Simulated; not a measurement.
**GaH5N2: molecular dynamics**

Purpose: to follow the molecule's vibrations and see whether its bonds hold. The start is relaxed first. Runs: 150 steps of 1 fs at constant energy (fourth-order Milne integrator), with velocities drawn for 700 K; 150 steps of 0.5 fs under a Nosé-Hoover thermostat at 300 K.

Program: an electronic-structure code. Level of theory: RHF/def2-TZVP. These are calculated values, not measurements.

## (1) The starting structure

Bond lengths: Ga1–N2 1.930 Å, N2–H3 1.060 Å, N2–H4 1.060 Å, Ga1–N5 1.930 Å, N5–H6 1.060 Å, N5–H7 1.060 Å, Ga1–H8 1.570 Å. Angles: Ga1–N2–H3 120.0°, Ga1–N2–H4 120.0°, H3–N2–H4 120.0°, N2–Ga1–N5 120.0°, N2–Ga1–H8 120.0°, N5–Ga1–H8 120.0°, Ga1–N5–H6 120.0°, Ga1–N5–H7 120.0°, H6–N5–H7 120.0°.

Structure file:

```xyz
8

Ga    0.0000    0.0000    0.0000
N     0.0000    0.0000    1.9300
H    -0.8770   -0.2713    2.4600
H     0.8770    0.2713    2.4600
N     1.6714    0.0000   -0.9650
H     2.1380   -0.9179   -1.2168
H     2.1227    0.9179   -1.2432
H    -1.3596    0.0000   -0.7850
```

## (2) Preparing the start

input.yaml reads:

```yaml
crystal:
  periodic: [false, false, false]
  atoms:
    - { symbol: Ga, position_ang: [0.0, 0.0, 0.0] }
    - { symbol: "N", position_ang: [0.0, 0.0, 1.93] }
    - { symbol: H, position_ang: [-0.877, -0.2713, 2.46] }
    - { symbol: H, position_ang: [0.877, 0.2713, 2.46] }
    - { symbol: "N", position_ang: [1.6714, 0.0, -0.965] }
    - { symbol: H, position_ang: [2.138, -0.9179, -1.2168] }
    - { symbol: H, position_ang: [2.1227, 0.9179, -1.2432] }
    - { symbol: H, position_ang: [-1.3596, 0.0, -0.785] }
basis:
  gaussian: { orbitals: def2-TZVP }
hamiltonian:
  xc: hf
relax:
  f_tol: 0.02
  max_steps: 40
output:
  orbitals: {}
```

Run with:

```console
$ dft run input.yaml --threads 2 --pin off --max-ram 3072MiB --backend cpu --events-out ev --progress --plain --runs-dir out
```

The log of the run, cut to the lines that bear on the results:

```text
Warning: RAYON_NUM_THREADS=2 ignored (pool sized by the plan → 2); use --threads N
[...]
Functional definition: HF
[...]
1066 factors; their error is unknown
[...]
mean field -55377.94867348 eV, -2035.1020772285 hartree, gradient 1.5e-5 eV, S^2 0.000000; 0 other end points of the search recorded, 0 dependent functions left out
[...]
reference -55377.94867348 eV, -2035.1020772285 hartree; 25, 25 occupied and 115, 115 virtual orbitals, 1066 factors
relax step   1: F+E_penalty+E_count = -55377.94867348 eV  Δ(F+E_penalty+E_count) = +0.000e0 eV  max|allowed force component| = 2.869e0 eV/Å  Δτ_max = 0.0000 Å  (33 SCF iters, accepted)
[...]
relax step   4: F+E_penalty+E_count = -55378.75179565 eV  Δ(F+E_penalty+E_count) = -3.908e-2 eV  max|allowed force component| = 6.126e-1 eV/Å  Δτ_max = 0.1437 Å  (36 SCF iters, accepted)
[...]
relax step   7: F+E_penalty+E_count = -55378.89599711 eV  Δ(F+E_penalty+E_count) = -6.715e-2 eV  max|allowed force component| = 7.287e-1 eV/Å  Δτ_max = 0.2000 Å  (36 SCF iters, accepted)
[...]
relax step  10: F+E_penalty+E_count = -55379.06286367 eV  Δ(F+E_penalty+E_count) = -2.428e-2 eV  max|allowed force component| = 3.457e-1 eV/Å  Δτ_max = 0.2000 Å  (36 SCF iters, accepted)
[...]
relax step  11: F+E_penalty+E_count = -55379.07567938 eV  Δ(F+E_penalty+E_count) = -1.282e-2 eV  max|allowed force component| = 3.026e-2 eV/Å  Δτ_max = 0.0918 Å  (29 SCF iters, accepted)
[...]
relax step  12: F+E_penalty+E_count = -55379.07608340 eV  Δ(F+E_penalty+E_count) = -4.040e-4 eV  max|allowed force component| = 1.765e-2 eV/Å  Δτ_max = 0.0195 Å  (29 SCF iters, accepted)
1066 factors; their error is unknown
[...]
mean field -55379.07608340 eV, -2035.1435087790 hartree, gradient 1.8e-5 eV, S^2 0.000000; 1 other end points of the search recorded, 0 dependent functions left out
[...]
reference -55379.07608340 eV, -2035.1435087790 hartree; 25, 25 occupied and 115, 115 virtual orbitals, 1066 factors
Total energy: -55379.07608340 eV, -2035.1435087790 hartree
Atom 0 at     0.015595     0.108971     0.014177 Å, force    -0.013334    -0.002808    -0.005777 eV/Å
Atom 1 at     0.036090    -0.131738     1.819743 Å, force     0.007485    -0.001164    -0.017647 eV/Å
Atom 2 at    -0.779872    -0.124078     2.385318 Å, force    -0.003415     0.003985     0.005459 eV/Å
Atom 3 at     0.850384    -0.302759     2.361932 Å, force     0.002535    -0.001087     0.005318 eV/Å
Atom 4 at     1.602689     0.041341    -0.877196 Å, force     0.002527     0.000065     0.007309 eV/Å
Atom 5 at     2.487477    -0.116733    -0.454429 Å, force    -0.001780    -0.000342     0.000275 eV/Å
Atom 6 at     1.687963     0.159194    -1.859462 Å, force    -0.001242     0.002199     0.000512 eV/Å
Atom 7 at    -1.327826     0.365802    -0.750082 Å, force     0.007223    -0.000848     0.004552 eV/Å
Dipole moment:     0.128735    -0.029518     0.072710 e Å
```

It took 15 s on 2 threads of Arm Neoverse V2, shared host; peak memory 0.28 GiB.

Relaxation path:

```csv
step,energy from step 1 (eV),largest force component (eV/Å)
1,0.0000,2.8691
2,-0.6968,1.2617
3,-0.7640,0.5708
4,-0.8031,0.6126
5,-0.8186,0.6912
6,-0.8802,0.6362
7,-0.9473,0.7287
8,-1.0314,0.4181
9,-1.0899,0.3503
10,-1.1142,0.3457
11,-1.1270,0.0303
12,-1.1274,0.0176
```

Step 1 is the start.

After: Bond lengths: Ga1–N2 1.822 Å, N2–H3 0.993 Å, N2–H4 0.993 Å, Ga1–N5 1.822 Å, N5–H6 0.993 Å, N5–H7 0.993 Å, Ga1–H8 1.567 Å. Angles: Ga1–N2–H3 123.7°, Ga1–N2–H4 125.0°, H3–N2–H4 111.4°, N2–Ga1–N5 118.1°, N2–Ga1–H8 121.0°, N5–Ga1–H8 121.0°, Ga1–N5–H6 125.0°, Ga1–N5–H7 123.7°, H6–N5–H7 111.3°.

## (3) Run 1

150 steps of 1 fs at constant energy (fourth-order milne integrator), with velocities drawn for 700 K, from the relaxed start.

input.yaml reads:

```yaml
crystal:
  periodic: [false, false, false]
  atoms:
    - { symbol: Ga, position_ang: [0.015595, 0.108971, 0.014177] }
    - { symbol: "N", position_ang: [0.03609, -0.131738, 1.819743] }
    - { symbol: H, position_ang: [-0.779872, -0.124078, 2.385318] }
    - { symbol: H, position_ang: [0.850384, -0.302759, 2.361932] }
    - { symbol: "N", position_ang: [1.602689, 0.041341, -0.877196] }
    - { symbol: H, position_ang: [2.487477, -0.116733, -0.454429] }
    - { symbol: H, position_ang: [1.687963, 0.159194, -1.859462] }
    - { symbol: H, position_ang: [-1.327826, 0.365802, -0.750082] }
basis:
  gaussian: { orbitals: def2-TZVP }
hamiltonian:
  xc: hf
md:
  timestep: 1.0
  n_steps: 150
  ensemble: nve_milne
  temperature: 700.0
  initial_velocities: maxwell_boltzmann
  seed: 693335
```

Run with:

```console
$ dft run input.yaml --threads 2 --pin off --max-ram 3072MiB --backend cpu --events-out ev --progress --plain --runs-dir out
```

The log of the run, cut to the lines that bear on the results:

```text
Warning: RAYON_NUM_THREADS=2 ignored (pool sized by the plan → 2); use --threads N
[...]
[... 1 set-up line as earlier in the session ...]
[...]
1066 factors; their error is unknown
[...]
mean field -55379.07608340 eV, -2035.1435087790 hartree, gradient 1.3e-5 eV, S^2 0.000000; 0 other end points of the search recorded, 0 dependent functions left out
[...]
reference -55379.07608340 eV, -2035.1435087790 hartree; 25, 25 occupied and 115, 115 virtual orbitals, 1066 factors
md step     0: t =     0.00 fs  T =   700.0 K  F+E_penalty+E_count = -55379.07608340 eV  E_kin = 0.542892 eV  conserved = -55378.53319141 eV  (32 SCF iters)
[...]
md step    18: t =    18.00 fs  T =   446.0 K  F+E_penalty+E_count = -55378.87820482 eV  E_kin = 0.345899 eV  conserved = -55378.53230601 eV  (31 SCF iters)
[...]
md step    36: t =    36.00 fs  T =   215.6 K  F+E_penalty+E_count = -55378.69833903 eV  E_kin = 0.167185 eV  conserved = -55378.53115440 eV  (31 SCF iters)
[...]
md step    54: t =    54.00 fs  T =   178.8 K  F+E_penalty+E_count = -55378.67273339 eV  E_kin = 0.138674 eV  conserved = -55378.53405946 eV  (31 SCF iters)
[...]
md step    72: t =    72.00 fs  T =   250.8 K  F+E_penalty+E_count = -55378.73096568 eV  E_kin = 0.194493 eV  conserved = -55378.53647309 eV  (31 SCF iters)
md step    73: t =    73.00 fs  T =   214.1 K  F+E_penalty+E_count = -55378.70025629 eV  E_kin = 0.166070 eV  conserved = -55378.53418626 eV  (31 SCF iters)
md step    74: t =    74.00 fs  T =   259.3 K  F+E_penalty+E_count = -55378.73472505 eV  E_kin = 0.201074 eV  conserved = -55378.53365128 eV  (31 SCF iters)
```

## (4) More of the same log: dynamics from the start

The log, continued, cut to the lines that bear on the results:

```text
md step    75: t =    75.00 fs  T =   317.5 K  F+E_penalty+E_count = -55378.77626742 eV  E_kin = 0.246268 eV  conserved = -55378.52999920 eV  (31 SCF iters)
[...]
md step    94: t =    94.00 fs  T =   278.6 K  F+E_penalty+E_count = -55378.74974145 eV  E_kin = 0.216079 eV  conserved = -55378.53366259 eV  (31 SCF iters)
[...]
md step   113: t =   113.00 fs  T =   250.8 K  F+E_penalty+E_count = -55378.72603688 eV  E_kin = 0.194473 eV  conserved = -55378.53156432 eV  (31 SCF iters)
[...]
md step   132: t =   132.00 fs  T =   181.4 K  F+E_penalty+E_count = -55378.67524527 eV  E_kin = 0.140673 eV  conserved = -55378.53457191 eV  (31 SCF iters)
[...]
md step   149: t =   149.00 fs  T =   271.0 K  F+E_penalty+E_count = -55378.74579081 eV  E_kin = 0.210159 eV  conserved = -55378.53563179 eV  (30 SCF iters)
[...]
md step   150: t =   150.00 fs  T =   243.5 K  F+E_penalty+E_count = -55378.72182271 eV  E_kin = 0.188822 eV  conserved = -55378.53300088 eV  (56 SCF iters)
Total energy: -55378.72182271 eV, -2035.1304899389 hartree
Atom 0 at     0.033518     0.113587     0.044307 Å, force     1.052449    -0.150882    -1.532447 eV/Å
Atom 1 at    -0.044531    -0.142001     1.823740 Å, force    -0.423507     0.123208    -0.561095 eV/Å
Atom 2 at    -0.965200    -0.171246     2.211448 Å, force     0.699378    -0.008246     0.645119 eV/Å
Atom 3 at     0.750517    -0.165000     2.414294 Å, force    -0.406290    -0.086870     0.483080 eV/Å
Atom 4 at     1.629497     0.022705    -0.986105 Å, force    -1.995961     0.041089     2.418819 eV/Å
Atom 5 at     2.601166     0.017930    -0.797790 Å, force    -0.041025     0.017289    -0.184147 eV/Å
Atom 6 at     1.333046     0.088132    -1.904756 Å, force     0.576877     0.125291    -1.729199 eV/Å
Atom 7 at    -1.293349     0.293930    -0.866123 Å, force     0.538080    -0.060878     0.459870 eV/Å
Dipole moment:     0.044657     0.060493     0.170072 e Å
```

Run time: 2.7 min. Hardware: 2 threads of Arm Neoverse V2, shared host; peak memory 0.29 GiB.

## (5) Frames and traces

The trajectory, every 8 steps (energies from step 0):

```csv
time (fs),T (K),potential energy change (meV/atom),total energy change (meV/atom)
0.0,700,0.0,0.00
8.0,482,21.2,0.01
16.0,243,44.4,0.10
24.0,222,46.4,0.08
32.0,205,48.1,0.17
40.0,412,28.2,0.30
48.0,497,19.7,0.03
56.0,362,32.5,-0.25
64.0,232,45.0,-0.34
72.0,251,43.1,-0.41
80.0,484,21.0,0.04
88.0,574,12.5,0.24
96.0,408,28.4,0.08
104.0,221,46.6,0.22
112.0,234,45.3,0.12
120.0,347,34.1,-0.10
128.0,328,36.0,-0.09
136.0,474,21.7,-0.24
144.0,308,38.0,0.01
150.0,243,44.3,0.02
```

time (fs), T (K) and a bar:
```
      0.0        700 ##############################
      7.0        372 ############
     13.0        224 ####
     20.0        483 ##################
     26.0        334 ##########
     33.0        142 
     39.0        466 #################
     46.0        311 #########
     52.0        279 #######
     59.0        418 ###############
     65.0        324 ##########
     72.0        251 ######
     78.0        476 ##################
     85.0        346 ###########
     91.0        364 ############
     98.0        506 ####################
    104.0        221 ####
    111.0        273 #######
    117.0        497 ###################
    124.0        224 ####
    130.0        197 ###
    137.0        520 ####################
    143.0        269 #######
    150.0        243 #####
```

Maxima of the velocity power spectrum (cm⁻¹, relative height; resolution about 440 cm⁻¹): 220 (56), 720 (59), 1720 (100), 3780 (30).

## (6) Frames from the trajectory

Positions (Å) and forces (eV/Å):

```xyz
8
time_fs=19.0 T=473 dE=0.1771
Ga   -0.015    0.113    0.000    0.365   -0.020   -0.330
N     0.119   -0.160    1.806   -0.795    0.189   -1.372
H    -0.553    0.221    2.405   -0.562    0.127    0.674
H     0.933   -0.402    2.271    1.161   -0.264    0.688
N     1.649    0.015   -0.824   -0.228   -0.130    1.916
H     2.434    0.042   -0.175   -0.673   -0.033   -0.881
H     1.922    0.240   -1.735    0.134    0.170   -0.768
H    -1.462    0.357   -0.641    0.598   -0.038    0.073
8
time_fs=38.0 T=425 dE=0.2127
Ga   -0.021    0.116   -0.013   -0.933    0.181    0.861
N     0.161   -0.159    1.800   -0.791    0.143   -1.486
H    -0.457    0.041    2.532   -0.312    0.047    0.563
H     1.084   -0.324    2.075    0.741   -0.139    0.693
N     1.615    0.005   -0.725    1.038    0.136   -0.949
H     2.489    0.078   -0.231   -0.574   -0.079   -0.465
H     1.698    0.174   -1.708    0.474   -0.094    0.351
H    -1.304    0.435   -0.912    0.357   -0.195    0.433
8
time_fs=56.0 T=362 dE=0.2603
Ga   -0.030    0.120    0.004    1.103   -0.227   -1.272
N     0.155   -0.141    1.787   -0.710    0.472   -1.714
H    -0.627   -0.284    2.351   -0.162   -0.153    1.111
H     1.056   -0.217    2.146    0.598   -0.267    1.069
N     1.674    0.018   -0.801   -1.220    0.151    0.656
H     2.408   -0.083   -0.126    0.167   -0.047   -0.837
H     1.935   -0.034   -1.769    0.055    0.068    0.732
H    -1.354    0.302   -0.836    0.168    0.003    0.255
8
time_fs=75.0 T=318 dE=0.2998
Ga    0.005    0.112   -0.007   -0.072   -0.311    1.863
N     0.089   -0.120    1.844   -0.086    0.364   -1.811
H    -0.776   -0.345    2.284    0.710   -0.048    0.740
H     0.968   -0.220    2.307   -0.749   -0.230    0.525
N     1.614    0.055   -0.810   -0.737    0.413   -1.534
H     2.380   -0.354   -0.336    0.406   -0.102   -0.481
H     1.604    0.054   -1.828    0.846   -0.229    1.206
H    -1.427    0.261   -0.539   -0.318    0.142   -0.508
8
time_fs=94.0 T=279 dE=0.3263
Ga    0.024    0.094    0.030    0.616    0.410   -0.769
N    -0.006   -0.102    1.835    0.485   -0.093   -0.736
H    -0.885   -0.075    2.328    1.339   -0.229    0.366
H     0.901   -0.282    2.259   -1.652    0.135    0.554
N     1.609    0.083   -0.937   -1.200    0.100    0.634
H     2.394   -0.374   -0.548    0.564    0.062   -0.656
H     1.591    0.282   -1.922    0.503   -0.435    0.657
H    -1.162    0.471   -0.878   -0.655    0.049   -0.052
8
time_fs=112.0 T=234 dE=0.3623
Ga    0.043    0.094    0.035    1.001    0.116    0.049
N    -0.065   -0.114    1.854    0.418   -0.070   -0.834
H    -0.974    0.167    2.199    1.268   -0.526    0.781
H     0.730   -0.365    2.440   -1.653    0.527   -0.071
N     1.605    0.058   -0.988   -2.102    0.001    0.783
H     2.551   -0.070   -0.726    0.071    0.123   -0.422
H     1.367    0.337   -1.915    1.092   -0.144   -0.086
H    -1.294    0.470   -0.676   -0.095   -0.026   -0.200
8
time_fs=131.0 T=170 dE=0.4122
Ga    0.071    0.106    0.033   -2.363   -0.191    0.428
N    -0.100   -0.136    1.862    0.643    0.145   -0.980
H    -1.016    0.107    2.224    1.318   -0.423    0.420
H     0.691   -0.341    2.463   -1.428    0.398    0.041
N     1.515    0.034   -1.009    0.381   -0.294    2.129
H     2.345    0.142   -0.470    0.583   -0.009   -1.057
H     1.528    0.180   -1.966    0.498    0.301   -1.092
H    -1.375    0.259   -0.659    0.367    0.073    0.112
8
time_fs=150.0 T=243 dE=0.3543
Ga    0.034    0.114    0.044    1.052   -0.151   -1.532
N    -0.044   -0.142    1.824   -0.423    0.123   -0.561
H    -0.965   -0.171    2.211    0.699   -0.008    0.645
H     0.750   -0.165    2.414   -0.406   -0.087    0.483
N     1.629    0.023   -0.986   -1.996    0.041    2.419
H     2.601    0.018   -0.798   -0.041    0.017   -0.184
H     1.333    0.088   -1.905    0.577    0.125   -1.729
H    -1.293    0.294   -0.866    0.538   -0.061    0.460
```

On run 1: The temperature starts at 700 K and averages 353 K in the second half, where it ranges from 170 to 574 K. About half is expected from a start at a minimum: kinetic energy passes into potential energy until both shares match. The total energy strays from its start by at most 0.62 meV/atom, 1.8 % of the mean kinetic energy, so a step of 1 fs is short enough over this time. The bonding pattern survives the run.

(Part 1 of 2 ends here.)
